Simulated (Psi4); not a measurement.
# C2H3ClSi (SMILES ClC1=C[SiH2]1): CCSD(T)/6-31G(d) (spherical functions, sweep point 4)

Aim: the vertical ionisation energy of C2H3ClSi at CCSD(T)/6-31G* (spherical functions, sweep point 4), from 2 runs. 

Program for the calculation: Psi4 1.11.

## Step 1: The structure to begin with

The species is C2H3ClSi (7 atoms), meant as a singlet with charge 0. SMILES: `ClC1=C[SiH2]1`. Geometry: relaxed at PBE0-D4/def2-TZVP.

Bond lengths: Cl1–C2 1.700 Å, C2–C3 1.327 Å, C2–Si4 1.804 Å, C3–Si4 1.819 Å, C3–H5 1.082 Å, Si4–H6 1.482 Å, Si4–H7 1.482 Å. Some angles: Cl1–C2–C3 135.8°, Cl1–C2–Si4 155.1°, C3–C2–Si4 69.2°, C2–C3–Si4 67.9°, C2–Si4–C3 43.0°, C2–C3–H5 137.0°, Si4–C3–H5 155.1°, C2–Si4–H6 121.6°, C2–Si4–H7 121.6°, C3–Si4–H6 121.6°.

## Step 2: A single-point energy at CCSD(T)/6-31G(d) (spherical functions, sweep point 4)

Input file job.in:

```
memory 1.6 GB

molecule {
  Cl    -1.169200    -2.293300     0.411500
  C     -0.358000    -0.819900     0.163200
  C      0.836800    -0.330000     0.466700
  Si    -0.185900     0.871600    -0.438900
  H      1.727500    -0.673800     0.975600
  H     -0.837800     2.011300     0.248800
  H      0.047800     1.166200    -1.872600
  symmetry c1
}

set basis 6-31G*
set reference rhf
set puream true
set scf_type pk
set num_frozen_docc 12

e = energy('ccsd(t)')
```

Started as:

```
$ psi4 job.in job.out -n 1
```

job.out:

```text
[...]
  Running in c1 symmetry.
[...]
  Nuclear repulsion =  179.922318629891919
[...]
  Multiplicity = 1
[...]
  Nalpha       = 23
  Nbeta        = 23
[...]
    Number of basis functions: 70
[...]
   @RHF iter   1:  -825.74129612816876   -3.27074e-01   3.93702e-03 DIIS/ADIIS
[...]
   @RHF iter  12:  -825.79375162773329   -6.82121e-12   5.98451e-09 DIIS
[...]
    Orbital Energies [Eh]
    ---------------------
    Doubly Occupied:
       1A   -104.827235     2A    -68.787221     3A    -11.293149
       4A    -11.246987     5A    -10.566352     6A     -8.035019
       7A     -8.031527     8A     -8.031322     9A     -6.147208
      10A     -4.253558    11A     -4.253286    12A     -4.252113
      13A     -1.163516    14A     -1.052911    15A     -0.744886
      16A     -0.696005    17A     -0.628400    18A     -0.535990
      19A     -0.535389    20A     -0.490578    21A     -0.435508
      22A     -0.388859    23A     -0.376416
[...]
  @RHF Final Energy:  -825.79375162773329
   => Energetics <=
    Nuclear Repulsion Energy =            179.9223186298919188
    One-Electron Energy =               -1497.8852670454950839
    Two-Electron Energy =                 492.1691967878699643
    Total Energy =                       -825.7937516277332861
[...]
 Multipole Moments:
 ------------------------------------------------------------------------------------
     Multipole            Electronic (a.u.)      Nuclear  (a.u.)        Total (a.u.)
 ------------------------------------------------------------------------------------
 L = 1.  Multiply by 2.5417464519 to convert [e a0] to [Debye]
 Dipole X            :         -2.4305409            2.7853499            0.3548090
 Dipole Y            :         -5.2992963            5.8962282            0.5969320
 Dipole Z            :          1.0965571           -1.1862244           -0.0896674
 Magnitude           :                                                    0.7001838
[...]
      * MP2 total energy                      = -826.249779933894388
[...]
      * CCSD total energy                     = -826.286784919029856
[...]
      * CCSD(T) total energy                  = -826.306046810800581
[...]
```

Wall time 32 s (1 thread of Intel Xeon at 2.50GHz (Skylake/Cascade Lake), shared host); peak memory 0.34 GiB.

## Step 3: The doublet cation

Input file c2h3clsi.dat:

```
memory 1.6 GB

molecule {
  1 2
  Cl    -1.169200    -2.293300     0.411500
  C     -0.358000    -0.819900     0.163200
  C      0.836800    -0.330000     0.466700
  Si    -0.185900     0.871600    -0.438900
  H      1.727500    -0.673800     0.975600
  H     -0.837800     2.011300     0.248800
  H      0.047800     1.166200    -1.872600
  units angstrom
  symmetry c1
}

set {
  basis           6-31G*
  reference       uhf
  puream          true
  scf_type        pk
  num_frozen_docc 12
  maxiter         100
}

E = energy('ccsd(t)')
```

Started as:

```
$ psi4 -n 1 c2h3clsi.dat c2h3clsi.out
```

c2h3clsi.out:

```text
[...]
  Running in c1 symmetry.
[...]
  Nuclear repulsion =  179.922318629891919
[...]
  Multiplicity = 2
[...]
  Nalpha       = 23
  Nbeta        = 22
[...]
    Number of basis functions: 70
[...]
   @UHF iter   1:  -825.37027205995264    4.39506e-02   4.29425e-03 ADIIS/DIIS
[...]
   @UHF iter  34:  -825.44778956211417   -6.25278e-12   7.36891e-09 DIIS
[...]
   @S^2 Observed:                8.043180276E-01
[...]
    Orbital Energies [Eh]
    ---------------------
    Alpha Occupied:
       1A   -105.073362     2A    -69.052838     3A    -11.576839
       4A    -11.506201     5A    -10.809592     6A     -8.282151
       7A     -8.273769     8A     -8.273336     9A     -6.412312
      10A     -4.522444    11A     -4.516508    12A     -4.514455
      13A     -1.427438    14A     -1.319267    15A     -1.012603
      16A     -0.940995    17A     -0.876390    18A     -0.792603
      19A     -0.782196    20A     -0.710171    21A     -0.685153
      22A     -0.673941    23A     -0.614594
    Alpha Virtual:
      24A     -0.113765    25A     -0.090508    26A     -0.029767
[...]
  @UHF Final Energy:  -825.44778956211417
   => Energetics <=
    Nuclear Repulsion Energy =            179.9223186298919188
    One-Electron Energy =               -1486.4716244668943546
    Two-Electron Energy =                 481.1015162748884109
    Total Energy =                       -825.4477895621141670
  UHF NO Occupations:
  HONO-2 :   21  A 1.9949813
  HONO-1 :   22  A 1.9819464
[...]
 Multipole Moments:
 ------------------------------------------------------------------------------------
     Multipole            Electronic (a.u.)      Nuclear  (a.u.)        Total (a.u.)
 ------------------------------------------------------------------------------------
 L = 1.  Multiply by 2.5417464519 to convert [e a0] to [Debye]
 Dipole X            :         -2.0372086            2.7853499            0.7481413
 Dipole Y            :         -4.5998289            5.8962282            1.2963993
 Dipole Z            :          0.9822389           -1.1862244           -0.2039855
 Magnitude           :                                                    1.5106213
[...]
      * MP2 total energy                      = -825.888431236321935
[...]
      * CCSD total energy                     = -825.929723130452999
[...]
      * CCSD(T) total energy                     = -825.950405988379885
[...]
```

It took 99 s on 1 thread of Intel Xeon at 2.50GHz (Skylake/Cascade Lake), shared host; peak memory 0.36 GiB.

## Step 4: Results

At CCSD(T)/6-31G* (spherical functions, sweep point 4), 12 core orbitals frozen:

```
                                                                  quantity          value
                                            singlet C2H3ClSi: total energy  -826.30605 Eh
                     singlet C2H3ClSi: HOMO energy (Hartree–Fock orbitals)      -10.24 eV
                     singlet C2H3ClSi: LUMO energy (Hartree–Fock orbitals)        3.00 eV
                   singlet C2H3ClSi: HOMO–LUMO gap (Hartree–Fock orbitals)       13.24 eV
            singlet C2H3ClSi: correlation energy (12 core orbitals frozen)     -512.3 mEh
                                          singlet C2H3ClSi: (T) correction     -19.26 mEh
                                           singlet C2H3ClSi: T1 diagnostic          0.013
                                              doublet cation: total energy  -825.95041 Eh
doublet cation: HOMO energy (Hartree–Fock orbitals) (highest over α and β)      -16.66 eV
 doublet cation: LUMO energy (Hartree–Fock orbitals) (lowest over α and β)       -8.26 eV
              doublet cation: correlation energy (12 core orbitals frozen)     -502.6 mEh
                                            doublet cation: (T) correction     -20.68 mEh
                         doublet cation: ⟨S²⟩ of the reference determinant          0.804
                                             doublet cation: T1 diagnostic          0.043
                        vertical ionisation energy (to the doublet cation)       9.677 eV
```

**Reading.** The vertical ionisation energy comes to 9.68 eV (934 kJ/mol). The triples (singlet C2H3ClSi) make up 3.8 % of the correlation energy. The triples (doublet cation) make up 4.1 % of the correlation energy.
